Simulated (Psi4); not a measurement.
# C3H9B (trimethylborane): a chain of runs, part 2 of 4

Psi4 1.11. Earlier steps stand in the parts before.

## Step 3: The doublet cation: a single-point energy at UBLYP/6-31G(d,p) (density fitting, Cartesian functions) (run 2)

The input, c3h9b.in:

```
memory 1600 MB

molecule mol {
  1 2
  C     -0.868704     1.216861    -0.524747
  B      0.004723    -0.001245    -0.005904
  C      1.035169     0.211697     1.180870
  C     -0.153245    -1.431572    -0.672815
  H     -1.519110     1.005316    -1.388334
  H     -0.221378     2.076719    -0.781243
  H     -1.508454     1.588241     0.299477
  H      0.904029    -0.556206     1.965599
  H      1.016630     1.204856     1.657282
  H      2.060967     0.044011     0.796538
  H     -0.022186    -1.367663    -1.769368
  H     -1.194707    -1.784285    -0.538415
  H      0.519042    -2.215012    -0.288313
  units angstrom
  symmetry c1
}

set reference uks

e, wfn = energy("blyp/6-31G**", return_wfn=True)
print_variables()
```

Command:

```sh
psi4 -i c3h9b.in -o c3h9b.out -n 1
```

c3h9b.out:

```text
Psi4 1.11 release

   => Loading Basis Set <=

    Name: 6-31G**
    Role: ORBITAL
    Keyword: BASIS

         ---------------------------------------------------------
                                   SCF
                              UKS Reference
                        1 Threads,   1525 MiB Core
         ---------------------------------------------------------

  ==> Geometry <==

    Molecular point group: c1
    Full point group: C1

    Geometry (in Angstrom), charge = 1, multiplicity = 2:

       Center              X                  Y                   Z               Mass
    ------------   -----------------  -----------------  -----------------  -----------------
         C           -0.873086020308     1.217822649863    -0.519175540103    12.000000000000
         B            0.000340979692    -0.000283350137    -0.000332540103    11.009305360000
         C            1.030786979692     0.212658649863     1.186441459897    12.000000000000
         C           -0.157627020308    -1.430610350137    -0.667243540103    12.000000000000
         H           -1.523492020308     1.006277649863    -1.382762540103     1.007825032230
         H           -0.225760020308     2.077680649863    -0.775671540103     1.007825032230
         H           -1.512836020308     1.589202649863     0.305048459897     1.007825032230
         H            0.899646979692    -0.555244350137     1.971170459897     1.007825032230
         H            1.012247979692     1.205817649863     1.662853459897     1.007825032230
         H            2.056584979692     0.044972649863     0.802109459897     1.007825032230
         H           -0.026568020308    -1.366701350137    -1.763796540103     1.007825032230
         H           -1.199089020308    -1.783323350137    -0.532843540103     1.007825032230
         H            0.514659979692    -2.214050350137    -0.282741540103     1.007825032230

  Running in c1 symmetry.

  Rotational constants: A =      0.23935  B =      0.23915  C =      0.12804 [cm^-1]
  Rotational constants: A =   7175.46586  B =   7169.49442  C =   3838.46615 [MHz]
  Nuclear repulsion =  111.597843246806576

  Charge       = 1
  Multiplicity = 2
  Electrons    = 31
  Nalpha       = 16
  Nbeta        = 15

  ==> Algorithm <==

  SCF Algorithm Type is DF.
  DIIS enabled.
  MOM disabled.
  Fractional occupation disabled.
  Guess Type is SAD.
  Energy threshold   = 1.00e-06
  Density threshold  = 1.00e-06
  Integral threshold = 1.00e-12

  ==> Primary Basis <==

  Basis Set: 6-31G**
    Blend: 6-31G**
    Number of shells: 51
    Number of basis functions: 105
    Number of Cartesian functions: 105
    Spherical Harmonics?: false
    Max angular momentum: 2

  ==> DFT Potential <==

   => LibXC <=

    Version 7.1.2

   => Composite Functional: BLYP <=

    BLYP GGA Exchange-Correlation Functional

    Deriv               =              1
    GGA                 =           TRUE
    Meta                =          FALSE

    Exchange Hybrid     =          FALSE
    MP2 Hybrid          =          FALSE

   => Exchange Functionals <=

    1.0000     XC_GGA_X_B88

   => Correlation Functionals <=

    1.0000     XC_GGA_C_LYP

   => LibXC Density Thresholds  <==

    XC_GGA_C_LYP:  1.00E-14
    XC_GGA_X_B88:  1.00E-15

   => Molecular Quadrature <=

    Radial Scheme          =       TREUTLER
    Pruning Scheme         =           NONE
    Nuclear Scheme         =       TREUTLER

    Blocking Scheme        =         OCTREE
    BS radius alpha        =              1
    Pruning alpha          =              1
    Radial Points          =             75
    Spherical Points       =            302
    Total Points           =         277823
    Total Blocks           =           2105
    Max Points             =            256
    Max Functions          =            105
    Weights Tolerance      =       1.00E-15

   => Loading Basis Set <=

    Name: (6-31G** AUX)
    Role: JKFIT
    Keyword: DF_BASIS_SCF

  ==> Integral Setup <==

  DFHelper Memory: AOs need 0.049 GiB; user supplied 0.482 GiB.
  SCF_SUBTYPE=INCORE selected. In-core MEM_DF algorithm will be used.
  Using in-core AOs.

  ==> MemDFJK: Density-Fitted J/K Matrices <==

    J tasked:                   Yes
    K tasked:                    No
    wK tasked:                   No
    Memory [MiB]:               493
    Algorithm:                 Core
    Schwarz Cutoff:           1E-12
    Mask sparsity (%):       2.2132
    Fitting Condition:        1E-10

   => Auxiliary Basis Set <=

  Basis Set: (6-31G** AUX)
    Blend: CC-PVDZ-JKFIT
    Number of shells: 177
    Number of basis functions: 549
    Number of Cartesian functions: 549
    Spherical Harmonics?: false
    Max angular momentum: 3

  Cached 100.0% of DFT collocation blocks in 0.636 [GiB].

  Minimum eigenvalue in the overlap matrix is 5.7338334277E-03.
  Reciprocal condition number of the overlap matrix is 8.1628053784E-04.
    Using symmetric orthogonalization.

  ==> Pre-Iterations <==

  SCF Guess: Superposition of Atomic Densities via on-the-fly atomic UHF (no occupation information).

   -------------------------
    Irrep   Nso     Nmo
   -------------------------
     A        105     105
   -------------------------
    Total     105     105
   -------------------------

  ==> Iterations <==

                           Total Energy        Delta E     RMS |[F,P]|

   @DF-UKS iter SAD:  -143.64908820768616   -1.43649e+02   0.00000e+00
   @DF-UKS iter   1:  -143.68549957703993   -3.64114e-02   9.01305e-03 DIIS/ADIIS
   @DF-UKS iter   2:  -143.30042888032659    3.85071e-01   1.11917e-02 DIIS/ADIIS
   @DF-UKS iter   3:  -144.10154274731335   -8.01114e-01   2.29001e-03 DIIS/ADIIS
   @DF-UKS iter   4:  -144.08562463844575    1.59181e-02   2.74975e-03 DIIS/ADIIS
   @DF-UKS iter   5:  -144.13183872669740   -4.62141e-02   1.04920e-03 DIIS/ADIIS
   @DF-UKS iter   6:  -144.12060292555603    1.12358e-02   1.65208e-03 DIIS/ADIIS
   @DF-UKS iter   7:  -144.13261819443173   -1.20153e-02   9.85787e-04 DIIS/ADIIS
   @DF-UKS iter   8:  -144.13355521783990   -9.37023e-04   9.20874e-04 DIIS/ADIIS
   @DF-UKS iter   9:  -144.13343012388049    1.25094e-04   9.30212e-04 DIIS/ADIIS
[... 53 lines of further cycles ...]
   @DF-UKS iter  63:  -144.12676533623645    4.84634e-03   1.34240e-03 DIIS/ADIIS
   @DF-UKS iter  64:  -144.12654847776614    2.16858e-04   1.35273e-03 DIIS/ADIIS
   @DF-UKS iter  65:  -144.12685841743593   -3.09940e-04   1.33642e-03 DIIS/ADIIS
   @DF-UKS iter  66:  -144.12630781792654    5.50600e-04   1.36700e-03 DIIS/ADIIS
   @DF-UKS iter  67:  -144.13470820079041   -8.40038e-03   8.37707e-04 DIIS/ADIIS
   @DF-UKS iter  68:  -144.12603493582162    8.67326e-03   1.36740e-03 DIIS/ADIIS
   @DF-UKS iter  69:  -144.12561383801469    4.21098e-04   1.38763e-03 DIIS/ADIIS
   @DF-UKS iter  70:  -144.12671298373323   -1.09915e-03   1.33156e-03 DIIS/ADIIS
   @DF-UKS iter  71:  -144.12654937116733    1.63613e-04   1.33971e-03 DIIS/ADIIS
   @DF-UKS iter  72:  -144.12518043669610    1.36893e-03   1.40761e-03 DIIS/ADIIS
```

It took 92 s on 1 thread of Intel Xeon Platinum 8175M at 2.50GHz (Skylake/Cascade Lake), shared host.

The run was cut off at its time limit.

## Step 4: The doublet cation: a single-point energy at UBLYP/6-31G(d,p) (density fitting, Cartesian functions) (run 3)

Changes to c3h9b.in since step 3:

```diff
@@ -22,2 +22,6 @@
 set reference uks
+set level_shift 0.3
+set level_shift_cutoff 1e-09
+set d_convergence 1e-06
+set maxiter 150
```

Command:

```sh
psi4 -i c3h9b.in -o c3h9b.out -n 1
```

c3h9b.out:

```text
Psi4 1.11 release

   => Loading Basis Set <=

    Name: 6-31G**
    Role: ORBITAL
    Keyword: BASIS

         ---------------------------------------------------------
                                   SCF
                              UKS Reference
                        1 Threads,   1525 MiB Core
         ---------------------------------------------------------

  ==> Geometry <==

    Molecular point group: c1
    Full point group: C1

    Geometry (in Angstrom), charge = 1, multiplicity = 2:

       Center              X                  Y                   Z               Mass
    ------------   -----------------  -----------------  -----------------  -----------------
         C           -0.873086020308     1.217822649863    -0.519175540103    12.000000000000
         B            0.000340979692    -0.000283350137    -0.000332540103    11.009305360000
         C            1.030786979692     0.212658649863     1.186441459897    12.000000000000
         C           -0.157627020308    -1.430610350137    -0.667243540103    12.000000000000
         H           -1.523492020308     1.006277649863    -1.382762540103     1.007825032230
         H           -0.225760020308     2.077680649863    -0.775671540103     1.007825032230
         H           -1.512836020308     1.589202649863     0.305048459897     1.007825032230
         H            0.899646979692    -0.555244350137     1.971170459897     1.007825032230
         H            1.012247979692     1.205817649863     1.662853459897     1.007825032230
         H            2.056584979692     0.044972649863     0.802109459897     1.007825032230
         H           -0.026568020308    -1.366701350137    -1.763796540103     1.007825032230
         H           -1.199089020308    -1.783323350137    -0.532843540103     1.007825032230
         H            0.514659979692    -2.214050350137    -0.282741540103     1.007825032230

  Running in c1 symmetry.

  Rotational constants: A =      0.23935  B =      0.23915  C =      0.12804 [cm^-1]
  Rotational constants: A =   7175.46586  B =   7169.49442  C =   3838.46615 [MHz]
  Nuclear repulsion =  111.597843246806576

  Charge       = 1
  Multiplicity = 2
  Electrons    = 31
  Nalpha       = 16
  Nbeta        = 15

  ==> Algorithm <==

  SCF Algorithm Type is DF.
  DIIS enabled.
  MOM disabled.
  Fractional occupation disabled.
  Guess Type is SAD.
  Energy threshold   = 1.00e-06
  Density threshold  = 1.00e-06
  Integral threshold = 1.00e-12

  ==> Primary Basis <==

  Basis Set: 6-31G**
    Blend: 6-31G**
    Number of shells: 51
    Number of basis functions: 105
    Number of Cartesian functions: 105
    Spherical Harmonics?: false
    Max angular momentum: 2

  ==> DFT Potential <==

   => LibXC <=

    Version 7.1.2

   => Composite Functional: BLYP <=

    BLYP GGA Exchange-Correlation Functional

    Deriv               =              1
    GGA                 =           TRUE
    Meta                =          FALSE

    Exchange Hybrid     =          FALSE
    MP2 Hybrid          =          FALSE

   => Exchange Functionals <=

    1.0000     XC_GGA_X_B88

   => Correlation Functionals <=

    1.0000     XC_GGA_C_LYP

   => LibXC Density Thresholds  <==

    XC_GGA_C_LYP:  1.00E-14
    XC_GGA_X_B88:  1.00E-15

   => Molecular Quadrature <=

    Radial Scheme          =       TREUTLER
    Pruning Scheme         =           NONE
    Nuclear Scheme         =       TREUTLER

    Blocking Scheme        =         OCTREE
    BS radius alpha        =              1
    Pruning alpha          =              1
    Radial Points          =             75
    Spherical Points       =            302
    Total Points           =         277823
    Total Blocks           =           2105
    Max Points             =            256
    Max Functions          =            105
    Weights Tolerance      =       1.00E-15

   => Loading Basis Set <=

    Name: (6-31G** AUX)
    Role: JKFIT
    Keyword: DF_BASIS_SCF

  ==> Integral Setup <==

  DFHelper Memory: AOs need 0.049 GiB; user supplied 0.482 GiB.
  SCF_SUBTYPE=INCORE selected. In-core MEM_DF algorithm will be used.
  Using in-core AOs.

  ==> MemDFJK: Density-Fitted J/K Matrices <==

    J tasked:                   Yes
    K tasked:                    No
    wK tasked:                   No
    Memory [MiB]:               493
    Algorithm:                 Core
    Schwarz Cutoff:           1E-12
    Mask sparsity (%):       2.2132
    Fitting Condition:        1E-10

   => Auxiliary Basis Set <=

  Basis Set: (6-31G** AUX)
    Blend: CC-PVDZ-JKFIT
    Number of shells: 177
    Number of basis functions: 549
    Number of Cartesian functions: 549
    Spherical Harmonics?: false
    Max angular momentum: 3

  Cached 100.0% of DFT collocation blocks in 0.636 [GiB].

  Minimum eigenvalue in the overlap matrix is 5.7338334277E-03.
  Reciprocal condition number of the overlap matrix is 8.1628053784E-04.
    Using symmetric orthogonalization.

  ==> Pre-Iterations <==

  SCF Guess: Superposition of Atomic Densities via on-the-fly atomic UHF (no occupation information).

   -------------------------
    Irrep   Nso     Nmo
   -------------------------
     A        105     105
   -------------------------
    Total     105     105
   -------------------------

  ==> Iterations <==

                           Total Energy        Delta E     RMS |[F,P]|

   @DF-UKS iter SAD:  -143.64908820768616   -1.43649e+02   0.00000e+00
   @DF-UKS iter   1:  -143.68549957703993   -3.64114e-02   9.01305e-03 DIIS/ADIIS/SHIFT
   @DF-UKS iter   2:  -143.94367014742139   -2.58171e-01   6.03478e-03 DIIS/ADIIS/SHIFT
   @DF-UKS iter   3:  -144.12333677254765   -1.79667e-01   1.63390e-03 DIIS/ADIIS/SHIFT
   @DF-UKS iter   4:  -144.13849894055699   -1.51622e-02   3.98891e-04 DIIS/ADIIS/SHIFT
   @DF-UKS iter   5:  -144.13951890473146   -1.01996e-03   1.17996e-04 DIIS/ADIIS/SHIFT
   @DF-UKS iter   6:  -144.13963974430817   -1.20840e-04   3.28136e-05 DIIS/SHIFT
   @DF-UKS iter   7:  -144.13966561950511   -2.58752e-05   1.87246e-05 DIIS/SHIFT
   @DF-UKS iter   8:  -144.13968017364454   -1.45541e-05   1.41946e-05 DIIS/SHIFT
   @DF-UKS iter   9:  -144.13969022157667   -1.00479e-05   1.20649e-05 DIIS/SHIFT
[... 87 lines of further cycles ...]
   @DF-UKS iter  97:  -144.13984293642343    1.41449e-05   5.44151e-05 DIIS/SHIFT
   @DF-UKS iter  98:  -144.13985034642619   -7.41000e-06   4.33478e-05 DIIS/SHIFT
   @DF-UKS iter  99:  -144.13986372077323   -1.33743e-05   8.95988e-06 DIIS/SHIFT
   @DF-UKS iter 100:  -144.13986546612588   -1.74535e-06   9.29212e-06 DIIS/SHIFT
   @DF-UKS iter 101:  -144.13986683845243   -1.37233e-06   1.03069e-05 DIIS/SHIFT
   @DF-UKS iter 102:  -144.13986189459084    4.94386e-06   3.32334e-05 DIIS/SHIFT
   @DF-UKS iter 103:  -144.13986039076434    1.50383e-06   3.85468e-05 DIIS/SHIFT
   @DF-UKS iter 104:  -144.13985514373545    5.24703e-06   4.95763e-05 DIIS/SHIFT
   @DF-UKS iter 105:  -144.13986286213074   -7.71840e-06   3.70752e-05 DIIS/SHIFT
   @DF-UKS iter 106:  -144.13986998219133   -7.12006e-06   2.18109e-05 DIIS/SHIFT
```

It took 2.3 min on 1 thread of Intel Xeon Platinum 8175M at 2.50GHz (Skylake/Cascade Lake), shared host.

Time ran out before the run finished.

## Step 5: The doublet cation: a single-point energy at UBLYP/6-31G(d,p) (density fitting, Cartesian functions) (run 4)

Changes to c3h9b.in since step 4:

```diff
@@ -22,6 +22,6 @@
 set reference uks
-set level_shift 0.3
-set level_shift_cutoff 1e-09
 set d_convergence 1e-06
-set maxiter 150
+set maxiter 100
+set soscf true
+set soscf_start_convergence 0.001
```

Command:

```sh
psi4 -i c3h9b.in -o c3h9b.out -n 1
```

c3h9b.out:

```text
Psi4 1.11 release

   => Loading Basis Set <=

    Name: 6-31G**
    Role: ORBITAL
    Keyword: BASIS

         ---------------------------------------------------------
                                   SCF
                              UKS Reference
                        1 Threads,   1525 MiB Core
         ---------------------------------------------------------

  ==> Geometry <==

    Molecular point group: c1
    Full point group: C1

    Geometry (in Angstrom), charge = 1, multiplicity = 2:

       Center              X                  Y                   Z               Mass
    ------------   -----------------  -----------------  -----------------  -----------------
         C           -0.873086020308     1.217822649863    -0.519175540103    12.000000000000
         B            0.000340979692    -0.000283350137    -0.000332540103    11.009305360000
         C            1.030786979692     0.212658649863     1.186441459897    12.000000000000
         C           -0.157627020308    -1.430610350137    -0.667243540103    12.000000000000
         H           -1.523492020308     1.006277649863    -1.382762540103     1.007825032230
         H           -0.225760020308     2.077680649863    -0.775671540103     1.007825032230
         H           -1.512836020308     1.589202649863     0.305048459897     1.007825032230
         H            0.899646979692    -0.555244350137     1.971170459897     1.007825032230
         H            1.012247979692     1.205817649863     1.662853459897     1.007825032230
         H            2.056584979692     0.044972649863     0.802109459897     1.007825032230
         H           -0.026568020308    -1.366701350137    -1.763796540103     1.007825032230
         H           -1.199089020308    -1.783323350137    -0.532843540103     1.007825032230
         H            0.514659979692    -2.214050350137    -0.282741540103     1.007825032230

  Running in c1 symmetry.

  Rotational constants: A =      0.23935  B =      0.23915  C =      0.12804 [cm^-1]
  Rotational constants: A =   7175.46586  B =   7169.49442  C =   3838.46615 [MHz]
  Nuclear repulsion =  111.597843246806576

  Charge       = 1
  Multiplicity = 2
  Electrons    = 31
  Nalpha       = 16
  Nbeta        = 15

  ==> Algorithm <==

  SCF Algorithm Type is DF.
  DIIS enabled.
  MOM disabled.
  Fractional occupation disabled.
  Guess Type is SAD.
  Energy threshold   = 1.00e-06
  Density threshold  = 1.00e-06
  Integral threshold = 1.00e-12

  ==> Primary Basis <==

  Basis Set: 6-31G**
    Blend: 6-31G**
    Number of shells: 51
    Number of basis functions: 105
    Number of Cartesian functions: 105
    Spherical Harmonics?: false
    Max angular momentum: 2

  ==> DFT Potential <==

   => LibXC <=

    Version 7.1.2

   => Composite Functional: BLYP <=

    BLYP GGA Exchange-Correlation Functional

    Deriv               =              1
    GGA                 =           TRUE
    Meta                =          FALSE

    Exchange Hybrid     =          FALSE
    MP2 Hybrid          =          FALSE

   => Exchange Functionals <=

    1.0000     XC_GGA_X_B88

   => Correlation Functionals <=

    1.0000     XC_GGA_C_LYP

   => LibXC Density Thresholds  <==

    XC_GGA_C_LYP:  1.00E-14
    XC_GGA_X_B88:  1.00E-15

   => Molecular Quadrature <=

    Radial Scheme          =       TREUTLER
    Pruning Scheme         =           NONE
    Nuclear Scheme         =       TREUTLER

    Blocking Scheme        =         OCTREE
    BS radius alpha        =              1
    Pruning alpha          =              1
    Radial Points          =             75
    Spherical Points       =            302
    Total Points           =         277823
    Total Blocks           =           2105
    Max Points             =            256
    Max Functions          =            105
    Weights Tolerance      =       1.00E-15

   => Loading Basis Set <=

    Name: (6-31G** AUX)
    Role: JKFIT
    Keyword: DF_BASIS_SCF

  ==> Integral Setup <==

  DFHelper Memory: AOs need 0.049 GiB; user supplied 0.482 GiB.
  SCF_SUBTYPE=INCORE selected. In-core MEM_DF algorithm will be used.
  Using in-core AOs.

  ==> MemDFJK: Density-Fitted J/K Matrices <==

    J tasked:                   Yes
    K tasked:                    No
    wK tasked:                   No
    Memory [MiB]:               493
    Algorithm:                 Core
    Schwarz Cutoff:           1E-12
    Mask sparsity (%):       2.2132
    Fitting Condition:        1E-10

   => Auxiliary Basis Set <=

  Basis Set: (6-31G** AUX)
    Blend: CC-PVDZ-JKFIT
    Number of shells: 177
    Number of basis functions: 549
    Number of Cartesian functions: 549
    Spherical Harmonics?: false
    Max angular momentum: 3

  Cached 100.0% of DFT collocation blocks in 0.636 [GiB].

  Minimum eigenvalue in the overlap matrix is 5.7338334277E-03.
  Reciprocal condition number of the overlap matrix is 8.1628053784E-04.
    Using symmetric orthogonalization.

  ==> Pre-Iterations <==

  SCF Guess: Superposition of Atomic Densities via on-the-fly atomic UHF (no occupation information).

   -------------------------
    Irrep   Nso     Nmo
   -------------------------
     A        105     105
   -------------------------
    Total     105     105
   -------------------------

  ==> Iterations <==

                           Total Energy        Delta E     RMS |[F,P]|

   @DF-UKS iter SAD:  -143.64908820768616   -1.43649e+02   0.00000e+00
   @DF-UKS iter   1:  -143.68549957703993   -3.64114e-02   9.01305e-03 ADIIS/DIIS
   @DF-UKS iter   2:  -143.30042888032659    3.85071e-01   1.11917e-02 ADIIS/DIIS
   @DF-UKS iter   3:  -144.10154274731335   -8.01114e-01   2.29001e-03 ADIIS/DIIS
   @DF-UKS iter   4:  -144.08562463844575    1.59181e-02   2.74975e-03 ADIIS/DIIS
   @DF-UKS iter   5:  -144.13183872669740   -4.62141e-02   1.04920e-03 ADIIS/DIIS
   @DF-UKS iter   6:  -144.12060292555603    1.12358e-02   1.65208e-03 ADIIS/DIIS
   @DF-UKS iter   7:  -144.13261819443173   -1.20153e-02   9.85787e-04 ADIIS/DIIS
   @DF-UKS iter   8:  -144.13355521783990   -9.37023e-04   9.20874e-04 SOKS, nmicro=5
   @DF-UKS iter   9:  -144.13938259559643   -5.82738e-03   7.80797e-05 SOKS, nmicro=5
   @DF-UKS iter  10:  -144.13961244629763   -2.29851e-04   2.65949e-05 SOKS, nmicro=5
   @DF-UKS iter  11:  -144.13793578303614    1.67666e-03   5.17111e-04 SOKS, nmicro=5
   @DF-UKS iter  12:  -144.13984698644896   -1.91120e-03   7.58260e-05 SOKS, nmicro=5
   @DF-UKS iter  13:  -144.13992623450287   -7.92481e-05   3.85506e-05 SOKS, nmicro=5
   @DF-UKS iter  14:  -144.13994957591794   -2.33414e-05   3.02854e-05 SOKS, nmicro=5
   @DF-UKS iter  15:  -144.13995807759284   -8.50167e-06   1.31988e-05 SOKS, nmicro=5
   @DF-UKS iter  16:  -144.13996073358300   -2.65599e-06   1.02215e-05 SOKS, nmicro=5
   @DF-UKS iter  17:  -144.13996165608540   -9.22502e-07   4.53258e-06 SOKS, nmicro=5
   @DF-UKS iter  18:  -144.13996195462533   -2.98540e-07   3.40086e-06 SOKS, nmicro=5
   @DF-UKS iter  19:  -144.13996205387005   -9.92447e-08   1.50656e-06 SOKS, nmicro=5
```

Run time: 3.5 min. Hardware: 1 thread of Intel Xeon Platinum 8175M at 2.50GHz (Skylake/Cascade Lake), shared host.

Time ran out before the run finished.

(Part 2 of 4 ends here.)
